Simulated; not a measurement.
# doublet GeH3Cl+: levels of theory compared

We compute a comparison of 6 runs (UB3LYP/6-31G*, U-r2SCAN/def2-TZVP, UBHLYP/def2-TZVP, UCAM-B3LYP/def2-TZVP, UPBE/def2-TZVP, UCCSD/def2-TZVP) of doublet GeH3Cl+. 

The calculation is run with an electronic-structure code.

46 further runs of the same task are left out: 6 that didn't finish, 40 set aside as unsound or not needed.

## 1. The molecule

GeH3Cl+: 5 atoms, total charge +1, spin state doublet. As SMILES of the parent species, `[Cl][GeH3]`. Geometry: relaxed at PBE0-D4/def2-TZVP. That shape belongs to the parent species and isn't relaxed for this state.

Bond lengths: Cl1–Ge2 2.155 Å, Ge2–H3 1.532 Å, Ge2–H4 1.532 Å, Ge2–H5 1.532 Å. Angles: Cl1–Ge2–H3 107.1°, Cl1–Ge2–H4 107.1°, Cl1–Ge2–H5 107.1°, H3–Ge2–H4 111.7°, H3–Ge2–H5 111.7°, H4–Ge2–H5 111.7°.

## 2. A single-point energy at UB3LYP/6-31G(d) (spherical functions) (run 1)

molecule.yaml reads:

```yaml
crystal:
  periodic: [false, false, false]
  atoms:
    - symbol: Cl
      position_ang: [-1.875800, -0.025100, 0.641300]
    - symbol: Ge
      position_ang: [0.161800, -0.013900, -0.060600]
    - symbol: H
      position_ang: [0.160400, 0.656200, -1.438100]
    - symbol: H
      position_ang: [0.619000, -1.473700, -0.140600]
    - symbol: H
      position_ang: [0.984500, 0.782900, 0.956700]
basis:
  gaussian:
    orbitals: 6-31G_st_-spherical.json
total_charge: 1
magnetization:
  spin_polarized: true
  initial_magnetization: 1
hamiltonian:
  xc: {name: B3LYP}
accuracy: high
output:
  orbitals: {seedname: orbitals}
```

The basis set 6-31G* is read from a file made from the Basis Set Exchange's data (not shown).

The run is started by

```sh
$ dft run molecule.yaml --threads 1 --pin off --max-ram 3480MiB --events-out events.jsonl --progress --plain --runs-dir runs
```

What it wrote:

```text
Warning: RAYON_NUM_THREADS=1 ignored (pool sized by the plan → 1); use --threads N
Functional definition: B3LYP
  name "B3LYP"
  parameter a0 = 0.2
  parameter ax = 0.72
  parameter ac = 0.81
  exchange = (1 - a0 - ax)*slater_x + ax*b88_x + a0*exact_x
  correlation = (1 - ac)*vwn_rpa_c + ac*lyp_c
1125 factors; integrals over basis functions are off by at most 3.9e-9 eV
mean field evaluation 1: about -69069.5341 eV, gradient 2.1e1 eV
mean field evaluation 2: about -69063.1285 eV, gradient 3.8e1 eV
mean field evaluation 4: about -69072.6984 eV, gradient 2.4e0 eV
mean field evaluation 8: about -69072.7993 eV, gradient 8.3e-2 eV
mean field evaluation 16: about -69072.7994 eV, gradient 4.5e-3 eV
mean field evaluation 32: about -69072.8004 eV, gradient 1.0e-8 eV
mean field evaluation 64: about -69072.8003 eV, gradient 8.1e-7 eV
mean field -69072.80041571 eV, -2538.3785960517 hartree, gradient 4.2e-8 eV, S^2 0.755477; 3 other end points of the search recorded, 0 dependent functions left out
reference -69072.80045073 eV, -2538.3785973386 hartree; 26, 25 occupied and 30, 31 virtual orbitals, 1125 factors
Total energy: -69072.80045073 eV, -2538.3785973386 hartree
```

Wall time 51 s (1 thread of Arm Neoverse V1, shared host); peak memory 0.25 GiB.

## 3. The energy at U-r2SCAN/def2-TZVP (run 2)

job.yaml reads:

```yaml
crystal:
  periodic: [false, false, false]
  atoms:
    - {symbol: Cl, position_ang: [-1.875800, -0.025100, 0.641300]}
    - {symbol: Ge, position_ang: [0.161800, -0.013900, -0.060600]}
    - {symbol: H, position_ang: [0.160400, 0.656200, -1.438100]}
    - {symbol: H, position_ang: [0.619000, -1.473700, -0.140600]}
    - {symbol: H, position_ang: [0.984500, 0.782900, 0.956700]}
basis:
  gaussian:
    orbitals: def2-TZVP
total_charge: 1
magnetization:
  spin_polarized: true
  initial_magnetization: 1
hamiltonian:
  xc: r2scan
accuracy: high
output: {orbitals: {seedname: orbitals}}
```

The run is started by

```sh
$ dft run job.yaml --threads 1 --pin off --max-ram 3480MiB --events-out events.jsonl --progress --plain --runs-dir runs
```

What it wrote:

```text
Warning: RAYON_NUM_THREADS=1 ignored (pool sized by the plan → 1); use --threads N
Functional definition: r2SCAN
  name "r2SCAN"
  parameter k0 = 0.174
  parameter k1 = 0.065
  parameter a1 = 4.9479
  exchange = r2scan_x(k0 = k0, k1 = k1, a1 = a1)
  correlation = r2scan_c
1677 factors; integrals over basis functions are off by at most 4.5e-9 eV
mean field evaluation 1: about -69076.5673 eV, gradient 2.2e1 eV
mean field evaluation 2: about -69071.1612 eV, gradient 3.7e1 eV
mean field evaluation 4: about -69078.4647 eV, gradient 7.2e0 eV
mean field evaluation 8: about -69078.8384 eV, gradient 5.4e-1 eV
mean field evaluation 16: about -69078.8419 eV, gradient 1.2e-1 eV
mean field evaluation 32: about -69076.8968 eV, gradient 6.9e0 eV
mean field evaluation 64: about -69078.8436 eV, gradient 2.4e-8 eV
mean field -69078.84371544 eV, -2538.6006832202 hartree, gradient 5.2e-8 eV, S^2 0.757945; 6 other end points of the search recorded, 0 dependent functions left out
reference -69078.84371764 eV, -2538.6006833013 hartree; 26, 25 occupied and 77, 78 virtual orbitals, 1677 factors
Total energy: -69078.84371764 eV, -2538.6006833013 hartree
```

It took 2.6 min on 1 thread of Arm Neoverse V1, shared host; peak memory 0.39 GiB.

Run 3 isn't shown in full; the table further down has it.

## 4. A single-point energy at UCAM-B3LYP/def2-TZVP (run 4)

molecule.yaml reads:

```yaml
basis:
  gaussian:
    orbitals: def2-TZVP
crystal:
  periodic: [false, false, false]
  atoms:
    - {symbol: Cl, position_ang: [-1.875800, -0.025100, 0.641300]}
    - {symbol: Ge, position_ang: [0.161800, -0.013900, -0.060600]}
    - {symbol: H, position_ang: [0.160400, 0.656200, -1.438100]}
    - {symbol: H, position_ang: [0.619000, -1.473700, -0.140600]}
    - {symbol: H, position_ang: [0.984500, 0.782900, 0.956700]}
magnetization:
  spin_polarized: true
  initial_magnetization: 1
output: {orbitals: {seedname: orbitals}}
total_charge: 1
hamiltonian:
  xc: {name: CAM-B3LYP}
accuracy: high
```

The run is started by

```sh
$ dft run molecule.yaml --threads 1 --pin off --max-ram 3480MiB --events-out events.jsonl --progress --plain --runs-dir runs
```

What it wrote, cut to the lines that bear on the results:

```text
Warning: RAYON_NUM_THREADS=1 ignored (pool sized by the plan → 1); use --threads N
Functional definition: CAM-B3LYP
  name "CAM-B3LYP"
[...]
1677 factors; integrals over basis functions are off by at most 4.5e-9 eV
347 factors; integrals over basis functions are off by at most 2.1e-9 eV
[...]
mean field -69083.35679985 eV, -2538.7665360133 hartree, gradient 2.3e-8 eV, S^2 0.758600; 2 other end points of the search recorded, 0 dependent functions left out
reference -69083.35681689 eV, -2538.7665366395 hartree; 26, 25 occupied and 77, 78 virtual orbitals, 1677 factors
Total energy: -69083.35681689 eV, -2538.7665366395 hartree
```

Run time: 2.8 min. Hardware: 1 thread of Arm Neoverse V1, shared host; peak memory 0.56 GiB.

Run 5 isn't shown in full; the table further down has it.

## 5. The energy at UCCSD/def2-TZVP (run 6)

molecule.yaml reads:

```yaml
crystal:
  periodic: [false, false, false]
  atoms:
    - {symbol: Cl, position_ang: [-1.875800, -0.025100, 0.641300]}
    - {symbol: Ge, position_ang: [0.161800, -0.013900, -0.060600]}
    - {symbol: H, position_ang: [0.160400, 0.656200, -1.438100]}
    - {symbol: H, position_ang: [0.619000, -1.473700, -0.140600]}
    - {symbol: H, position_ang: [0.984500, 0.782900, 0.956700]}
basis:
  gaussian: {orbitals: def2-TZVP}
total_charge: 1
magnetization: {spin_polarized: true, initial_magnetization: 1}
correlation: {method: ccsd, frozen_orbitals: {Cl: 5, Ge: 9, H: 0}}
accuracy: high
scf: {omitted_lower_state_checks: [cluster_reference, increment]}
```

The run is started by

```sh
$ dft run molecule.yaml --threads 1 --pin off --max-ram 3480MiB --events-out events.jsonl --progress --plain --runs-dir runs
```

What it wrote:

```text
Warning: RAYON_NUM_THREADS=1 ignored (pool sized by the plan → 1); use --threads N
[... 17 lines left out ...]
14 core orbitals not correlated: weight in the atoms' cores, before any rotation towards them, 1.000 or more for the frozen orbitals, at most 0.000 for the correlated occupied ones
[... 35 lines left out ...]
Total energy: -69027.59671220 eV, -2536.7173905878 hartree
Checks for a lower state left out: cluster_reference, increment
```

Run time: 2.9 min. Hardware: 1 thread of Arm Neoverse V1, shared host; peak memory 1.2 GiB.

## 6. Overview of the runs

| run | level | frozen core orbitals | energy (Eh) | HOMO energy (eV) | LUMO energy (eV) | ⟨S²⟩ | wall time |
| --- | --- | --- | --- | --- | --- | --- | --- |
| 1 | UB3LYP/6-31G* (spherical functions) | – | -2538.378597 | -15.35 | -13.81 | 0.755 | 51 s |
| 2 | U-r2SCAN/def2-TZVP | – | -2538.600683 | -14.56 | -14.27 | 0.758 | 2.6 min |
| 3 | UBHLYP/def2-TZVP | – | -2538.614762 | -16.74 | -12.57 | 0.761 | 3.8 min |
| 4 | UCAM-B3LYP/def2-TZVP | – | -2538.766537 | -16.92 | -12.54 | 0.759 | 2.8 min |
| 5 | UPBE/def2-TZVP | – | -2538.136716 | -14.23 | – | 0.753 | 48 s |
| 6 | UCCSD/def2-TZVP | 14 | -2536.717391 | – | – | 0.763 | 2.9 min |

## 7. Results

| quantity | value |
| --- | --- |
| run 6: total energy | -2536.71739 Eh |
| run 6: correlation energy (14 core orbitals frozen) | -441.4 mEh |
| run 6: ⟨S²⟩ of the reference determinant | 0.763 |
| run 6: T1 diagnostic | 0.031 |

What this shows: Totals of different functionals can't be ranked against each other. All runs together took 14 min, the longest 3.8 min.
